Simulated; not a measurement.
# Na₂Te: a line through an energy map

How does the energy of Na₂Te (Fm-3m, No. 225; 3 atoms in the cell) vary with strain +e along z and -e/2 along x and y, at amplitude of mode 4 (136 cm⁻¹) = −0.159 Å?

Program: an electronic-structure code. Level of theory: DFT PBEsol, scalar-relativistic, plane waves, PAW. These are calculated values, not measurements.

**1. Starting point**

Symmetry: Fm-3m, No. 225, cubic system. The conventional cell has a = 7.249 Å, b = 7.249 Å, c = 7.249 Å, α = 90.00°, β = 90.00°, γ = 90.00°. Na (site symmetry -43m) has 4 Te at 3.14 Å as nearest neighbours. Te (site symmetry m-3m) has 8 Na at 3.14 Å as nearest neighbours.

As a file:

```cif
data_structure
_symmetry_space_group_name_H-M 'Fm-3m'
_symmetry_Int_Tables_number 225
_cell_length_a 7.2485
_cell_length_b 7.2485
_cell_length_c 7.2485
_cell_angle_alpha 90.000
_cell_angle_beta 90.000
_cell_angle_gamma 90.000
_cell_volume 380.84
loop_
_atom_site_label
_atom_site_type_symbol
_atom_site_symmetry_multiplicity
_atom_site_Wyckoff_symbol
_atom_site_fract_x
_atom_site_fract_y
_atom_site_fract_z
_atom_site_occupancy
Na1 Na 8 c 0.25000 0.75000 0.75000 1
Te1 Te 4 a 0.00000 0.00000 0.00000 1
```

This cell was relaxed beforehand with the same method: volume 31.74 Å³/atom, gap on the mesh 2.02 eV.

**2. Plan of the line**

The energy is mapped over a normal mode and a strain (zone-centre modes of the cell shown) (x along [1 0 0], y along [0 1 0], z along [0 0 1] of the conventional cell).

First coordinate, amplitude of mode 4 (136 cm⁻¹), largest displacement in the unstrained cell: 11 values from −0.265 Å. Second coordinate, strain +e along z and -e/2 along x and y: 7 values from −7.00 %.

Nothing else is relaxed (the pattern is fixed in fractional coordinates). Energies count from the relaxed high-symmetry cell. Points are written as (first, second).

The modes come from a phonon run on the reference cell, made beforehand.

The patterns, per unit of each coordinate (Å):

```tsv
atom	x1	y1	z1
Na1	1.000	0.000	0.000
Na2	1.000	0.000	0.000
Te3	-0.360	0.000	0.000
```

**3. Grid point (−0.159 Å, −7.00 %)**

input.yaml reads:

```yaml
crystal:
  lattice:
    - [0.0, 3.7511088289, 3.3705615564]
    - [3.7511088289, 0.0, 3.3705615564]
    - [3.7511088289, 3.7511088289, 0.0]
  atoms:
    - { symbol: Na, position: [0.2719355139, 0.2280644861, 0.2280644861] }
    - { symbol: Na, position: [0.7719355139, 0.7280644861, 0.7280644861] }
    - { symbol: Te, position: [-0.0079042697, 0.0079042697, 0.0079042697] }
basis:
  ecutwfc: 340.0
kpoints:
  mp_grid: { grid: [8, 8, 8] }
hamiltonian:
  xc: pbesol
scf:
  occupations: { method: gaussian, width: 0.05 }
output:
  forces: true
  stress: true
  eigenvalues: true
```

Started as:

```bash
> dft run input.yaml --threads 1 --pin off --max-ram 2048MiB --backend cpu --events-out ev --progress --plain --runs-dir out
```

Further runs follow: the other points of the line.

**Question.** What will these runs give? Wanted: for each run, strain +e along z and -e/2 along x and y; energy; slope; pressure; largest force on an atom.

As calculated:

```
strain +e along z and -e/2 along x and y (%)  step  energy (meV)  slope (meV per %)  pressure (GPa)  band gap on the k-mesh (eV)  largest force on an atom (eV/Å)
                                       −7.00     3           106              −14.0           0.333                        1.879                            0.531
                                       −4.67     4            78               −9.6           0.317                        1.929                            0.522
                                       −2.33     5            61               −5.2           0.300                        1.977                            0.510
                                        0.00     6            54               −0.9           0.283                        2.001                            0.496
                                        2.33     7            57                3.4           0.265                        1.973                            0.481
                                        4.67     8            70                7.8           0.248                        1.932                            0.463
                                        7.00     9            93               12.3           0.231                        1.879                            0.445
```

Energies count from the relaxed high-symmetry cell. Slopes come from the forces and the stress, not from differences of energies.

**Reading.** The lowest point of the line is at 0.00 %, 54 meV from the zero. The highest point, at −7.00 %, lies 52 meV above the lowest. This is one cut through a surface in two coordinates; the map's lowest point lies off it. The cutoff or the k-mesh is coarse on purpose, so the map is rough. Spin-orbit coupling is left out, which matters for the bands of Te. In some runs cutoff or mesh lie under the advised values, so their numbers carry a basis error.

Cost: 9 timed runs behind this (inputs of 3 atoms) needed 5.3 s to 5.1 min of wall time each (median 8.5 s), on one thread of Intel Xeon Platinum 8375C (Ice Lake). For example: PBEsol cell relaxation, 8.1 s; PBEsol single point (7 runs), 5.3 to 8.8 s each. Each time covers all that its run computed. The hosts were shared with other jobs. The program was a development build.
